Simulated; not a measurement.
Debugging a single point from an input written key by key of C2H7AlTe, SMILES [AlH2][CH2]C[TeH] (unnamed code's Python interface).

`deck_c2h7alte.py`
```python
import dft as az
import numpy as np
import pandas as pd

deck = {
    "crystal": {
        "periodic": [False, False, False],
        "atoms": [
            {"symbol": "Al", "position_ang": [-0.9692, 1.8032, -0.0611]},
            {"symbol": "C", "position_ang": [-0.1851, 0.2194, 0.7389]},
            {"symbol": "C", "position_ang": [0.3594, -0.6963, -0.3441]},
            {"symbol": "Te", "position_ang": [1.3519, -2.4152, 0.58]},
            {"symbol": "H", "position_ang": [-1.0138, 2.0277, -1.6764]},
            {"symbol": "H", "position_ang": [-1.6848, 2.9708, 0.8635]},
            {"symbol": "H", "position_ang": [-0.931, -0.3141, 1.3267]},
            {"symbol": "H", "position_ang": [0.6654, 0.5678, 1.42]},
            {"symbol": "H", "position_ang": [-0.4082, -1.0188, -0.9757]},
            {"symbol": "H", "position_ang": [1.1769, -0.1662, -0.8904]},
            {"symbol": "H", "position_ang": [1.7038, -3.0352, -0.9608]},
        ],
    },
    "basis": {"gaussian": {"orbitals": "def2-SVP"}},
    "hamiltonian": {"xc": {"name": "B97M-V"}},
    "output": {"forces": True},
}
session = az.Session.from_dict(deck)
rep = session.plan(threads=1).execute().report

print(f"E = {rep['free_energy_ev']:.6f} eV = {rep['free_energy_ev'] / 27.211386246:.7f} Ha")
print("converged:", rep.converged, " doubts:", rep["published_state_doubts"] or "none")
symbols = ["Al", "C", "C", "Te", "H", "H", "H", "H", "H", "H", "H"]
field = rep["mean_field"]
print("<S^2> =", round(abs(field["state"]["spin_squared"]), 4), " all-electron relativity setting:", field["relativity"])
print("passes:", field["passes"])
if "symmetry" in field:
    print("occupied orbitals by irrep:", field["symmetry"]["occupied"])

print("forces (eV/A)")
for symbol, f in zip(symbols, rep["forces_ev_ang"]):
    print(f"  {symbol:2s} {f[0]:9.4f} {f[1]:9.4f} {f[2]:9.4f}")
charges = rep["charge_distribution"]
table = pd.DataFrame({"atom": symbols, "mulliken": charges["mulliken_charges_e"], "lowdin": charges["lowdin_charges_e"]})
print(table.round(3).to_string())
print("dipole (e A):", np.round(charges["dipole_moment_e_ang"], 4) + 0.0)
```

```console
$ python deck_c2h7alte.py
E = -16071.674501 eV = -590.6231441 Ha
Traceback (most recent call last):
  File "deck_c2h7alte.py", line 30, in <module>
    print("converged:", rep.converged, " doubts:", rep["published_state_doubts"] or "none")
                        ^^^^^^^^^^^^^
AttributeError: 'dict' object has no attribute 'converged'
```

What is wrong, and how is it mended?

The fault: the report is a dict and is read by key. The correction:

```diff
--- before
+++ after
@@ -29,3 +29,3 @@
 print(f"E = {rep['free_energy_ev']:.6f} eV = {rep['free_energy_ev'] / 27.211386246:.7f} Ha")
-print("converged:", rep.converged, " doubts:", rep["published_state_doubts"] or "none")
+print("converged:", rep["converged"], " doubts:", rep["published_state_doubts"] or "none")
 symbols = ["Al", "C", "C", "Te", "H", "H", "H", "H", "H", "H", "H"]
```

The mended script runs so:

```console
$ python deck_c2h7alte.py
E = -16071.674501 eV = -590.6231441 Ha
converged: True  doubts: none
<S^2> = 0.0  all-electron relativity setting: none
passes: {'evaluations': 17, 'products': 13}
occupied orbitals by irrep: [{'A': 28}, {'A': 28}]
forces (eV/A)
  Al   -0.7375    1.0663   -0.1046
  C     1.1788    0.3824    0.0058
  C     2.1992    1.2236    1.5255
  Te   -0.0435   -0.2149   -0.6748
  H     0.1126   -0.1700    0.5103
  H     0.3623   -0.5222   -0.3574
  H    -0.1545   -0.0143    0.5389
  H    -1.0687   -0.4717   -0.4570
  H    -1.1798   -0.7534   -1.3859
  H    -0.7019   -0.4918   -0.0355
  H     0.0330   -0.0340    0.4348
   atom  mulliken  lowdin
0    Al     0.629   0.387
1     C    -0.394  -0.155
2     C    -0.195  -0.116
3    Te     0.054   0.185
4     H    -0.188  -0.143
5     H    -0.193  -0.149
6     H     0.073   0.016
7     H     0.078   0.037
8     H     0.074  -0.012
9     H     0.087   0.015
10    H    -0.025  -0.065
dipole (e A): [-0.0096  0.0476 -0.0071]
```

Notes:
- Total energies depend on the basis set; only differences at equal settings carry meaning.
- The geometry is a force-field or estimated start, not a minimum of this method, and the basis set is short of its limit.
- def2 sets replace the cores of elements past krypton by effective core potentials.
- The Löwdin charges here are taken after orthogonalising the functions within each atom; they differ from plain Löwdin charges, and their signs can be unphysical.
- It ran for 23 s on 1 thread of Arm Neoverse V1, on a shared host, peak memory 0.32 GiB.
